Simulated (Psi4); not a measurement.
# MP2/cc-pVTZ (density fitting, density fitting for correlation, sweep point 9) run of BSiN2H5 (SMILES N[SiH]1BN1)

Aim: the vertical singlet–triplet gap of BSiN2H5 at MP2/cc-pVTZ (density fitting, density fitting for correlation, sweep point 9), from 2 runs. 

The results are computed with Psi4 1.11.

## 1. The structure to begin with

The species is BSiN2H5 (9 atoms), meant as a singlet with charge 0. SMILES: `N[SiH]1BN1`. The shape is that of a PBE0-D4/def2-TZVP optimisation. This is one conformer, not always the lowest.

Bond lengths: N1–Si2 1.702 Å, Si2–B3 1.914 Å, Si2–N4 1.755 Å, B3–N4 1.389 Å, N1–H5 1.006 Å, N1–H6 1.005 Å, Si2–H7 1.482 Å, B3–H8 1.190 Å, N4–H9 1.011 Å. Some angles: N1–Si2–B3 127.2°, N1–Si2–N4 121.8°, B3–Si2–N4 44.2°, Si2–B3–N4 61.8°, Si2–N4–B3 74.0°, N1–Si2–H7 105.5°, B3–Si2–H7 127.1°, N4–Si2–H7 113.4°, Si2–N1–H5 122.6°, Si2–N1–H6 123.2°.

## 2. A single-point energy at MP2/cc-pVTZ (density fitting, density fitting for correlation, sweep point 9)

calc.inp reads:

```
memory 1600 mb

molecule m {
  0 1
  N     -0.637800     1.588100     0.218200
  Si     0.258900     0.175500     0.530500
  B     -0.233900    -1.625800     0.110200
  N      0.650500    -0.971600    -0.738400
  H     -0.221300     2.503300     0.212900
  H     -1.561800     1.577300    -0.177300
  H      1.441200     0.620900     1.305200
  H     -0.741300    -2.702400     0.114400
  H      1.134000    -1.211600    -1.592900
  units angstrom
  symmetry c1
}

set puream true
set scf_type df
set num_frozen_docc 8

e = energy("mp2/cc-pVTZ")
```

On the command line:

```sh
$ psi4 -i calc.inp -o calc.out -n 1
```

calc.out:

```text
[...]
  Running in c1 symmetry.
[...]
  Nuclear repulsion =  149.962674332369971
[...]
  Multiplicity = 1
[...]
  Nalpha       = 19
  Nbeta        = 19
[...]
    Number of basis functions: 194
[...]
   @DF-RHF iter   1:  -425.35575190395895   -6.26979e-01   3.11489e-03 DIIS/ADIIS
[...]
   @DF-RHF iter  12:  -425.52129910483848   -6.93490e-12   2.74746e-09 DIIS
[...]
    Orbital Energies [Eh]
    ---------------------
    Doubly Occupied:
       1A    -68.779230     2A    -15.541245     3A    -15.534450
       4A     -7.590307     5A     -6.123337     6A     -4.230728
       7A     -4.229798     8A     -4.229679     9A     -1.154375
      10A     -1.129246    11A     -0.759591    12A     -0.673578
      13A     -0.655910    14A     -0.596835    15A     -0.530491
      16A     -0.486542    17A     -0.427603    18A     -0.417400
      19A     -0.340821
[...]
  @DF-RHF Final Energy:  -425.52129910483848
   => Energetics <=
    Nuclear Repulsion Energy =            149.9626743323699714
    One-Electron Energy =                -884.1056177222654924
    Two-Electron Energy =                 308.6216442850570729
    Total Energy =                       -425.5212991048384765
[...]
 Multipole Moments:
 ------------------------------------------------------------------------------------
     Multipole            Electronic (a.u.)      Nuclear  (a.u.)        Total (a.u.)
 ------------------------------------------------------------------------------------
 L = 1.  Multiply by 2.5417464519 to convert [e a0] to [Debye]
 Dipole X            :          0.0081357            0.0213621            0.0294979
 Dipole Y            :         -1.9520835            2.4761916            0.5241080
 Dipole Z            :          0.1532760           -0.6704448           -0.5171687
 Magnitude           :                                                    0.7369008
[...]
```

Run time: 7.2 s. Hardware: 1 thread of Intel Xeon Platinum 8488C (Sapphire Rapids), shared host; peak memory 0.43 GiB.

## 3. The triplet at the same level

input.dat reads:

```
memory 1.6 GB

molecule {
  0 3
  N     -0.637800     1.588100     0.218200
  Si     0.258900     0.175500     0.530500
  B     -0.233900    -1.625800     0.110200
  N      0.650500    -0.971600    -0.738400
  H     -0.221300     2.503300     0.212900
  H     -1.561800     1.577300    -0.177300
  H      1.441200     0.620900     1.305200
  H     -0.741300    -2.702400     0.114400
  H      1.134000    -1.211600    -1.592900
  units angstrom
  symmetry c1
}

set globals {
  basis           cc-pVTZ
  reference       uhf
  puream          true
  scf_type        df
  num_frozen_docc 8
  maxiter         100
}

result, w = energy("mp2", return_wfn=True)
print_variables()
```

On the command line:

```sh
$ psi4 -n 1 input.dat output.dat
```

output.dat:

```text
[...]
  Running in c1 symmetry.
[...]
  Nuclear repulsion =  149.962674332369971
[...]
  Multiplicity = 3
[...]
  Nalpha       = 20
  Nbeta        = 18
[...]
    Number of basis functions: 194
[...]
   @DF-UHF iter   1:  -425.18150082208200   -4.52728e-01   3.20414e-03 DIIS/ADIIS
[...]
   @DF-UHF iter  18:  -425.37547320067335   -3.13207e-11   7.78969e-09 DIIS
[...]
   @S^2 Observed:                2.014855226E+00
[...]
    Orbital Energies [Eh]
    ---------------------
    Alpha Occupied:
       1A    -68.842333     2A    -15.561063     3A    -15.524644
       4A     -7.590900     5A     -6.182657     6A     -4.295093
       7A     -4.287598     8A     -4.287322     9A     -1.174976
      10A     -1.150544    11A     -0.796726    12A     -0.696305
      13A     -0.679092    14A     -0.607595    15A     -0.562961
      16A     -0.503514    17A     -0.464813    18A     -0.458950
      19A     -0.412960    20A     -0.185987
    Alpha Virtual:
      21A      0.122881    22A      0.131169    23A      0.151520
      24A      0.182339    25A      0.204734    26A      0.207720
[...]
  @DF-UHF Final Energy:  -425.37547320067335
   => Energetics <=
    Nuclear Repulsion Energy =            149.9626743323699714
    One-Electron Energy =                -883.1486376864072554
    Two-Electron Energy =                 307.8104901533639577
    Total Energy =                       -425.3754732006733548
  UHF NO Occupations:
  HONO-2 :   18  A 1.9966111
  HONO-1 :   19  A 1.0000000
  HONO-0 :   20  A 1.0000000
  LUNO+0 :   21  A 0.0033889
  LUNO+1 :   22  A 0.0021290
[...]
 Multipole Moments:
 ------------------------------------------------------------------------------------
     Multipole            Electronic (a.u.)      Nuclear  (a.u.)        Total (a.u.)
 ------------------------------------------------------------------------------------
 L = 1.  Multiply by 2.5417464519 to convert [e a0] to [Debye]
 Dipole X            :          0.0522053            0.0213621            0.0735675
 Dipole Y            :         -1.2369098            2.4761916            1.2392817
 Dipole Z            :          0.4420221           -0.6704448           -0.2284226
 Magnitude           :                                                    1.2623028
[...]
```

It took 9.3 s on 1 thread of Intel Xeon Platinum 8488C (Sapphire Rapids), shared host; peak memory 0.43 GiB.

## 4. Summary of results

Level: MP2/cc-pVTZ (density fitting, density fitting for correlation, sweep point 9), 8 core orbitals frozen.

| quantity | value |
| --- | --- |
| singlet: total energy | -426.15974 Eh |
| singlet: HOMO energy (Hartree–Fock orbitals) | -9.27 eV |
| singlet: LUMO energy (Hartree–Fock orbitals) | 3.20 eV |
| singlet: HOMO–LUMO gap (Hartree–Fock orbitals) | 12.47 eV |
| singlet: correlation energy (8 core orbitals frozen) | -638.4 mEh |
| triplet: total energy | -425.99510 Eh |
| triplet: HOMO energy (Hartree–Fock orbitals) (highest over α and β) | -5.06 eV |
| triplet: LUMO energy (Hartree–Fock orbitals) (lowest over α and β) | -0.01 eV |
| triplet: correlation energy (8 core orbitals frozen) | -619.6 mEh |
| triplet: ⟨S²⟩ of the reference determinant | 2.015 |
| vertical energy of the triplet above the singlet | 4.480 eV |

**Reading.** At this shape the triplet lies 4.48 eV (432 kJ/mol) above the singlet.
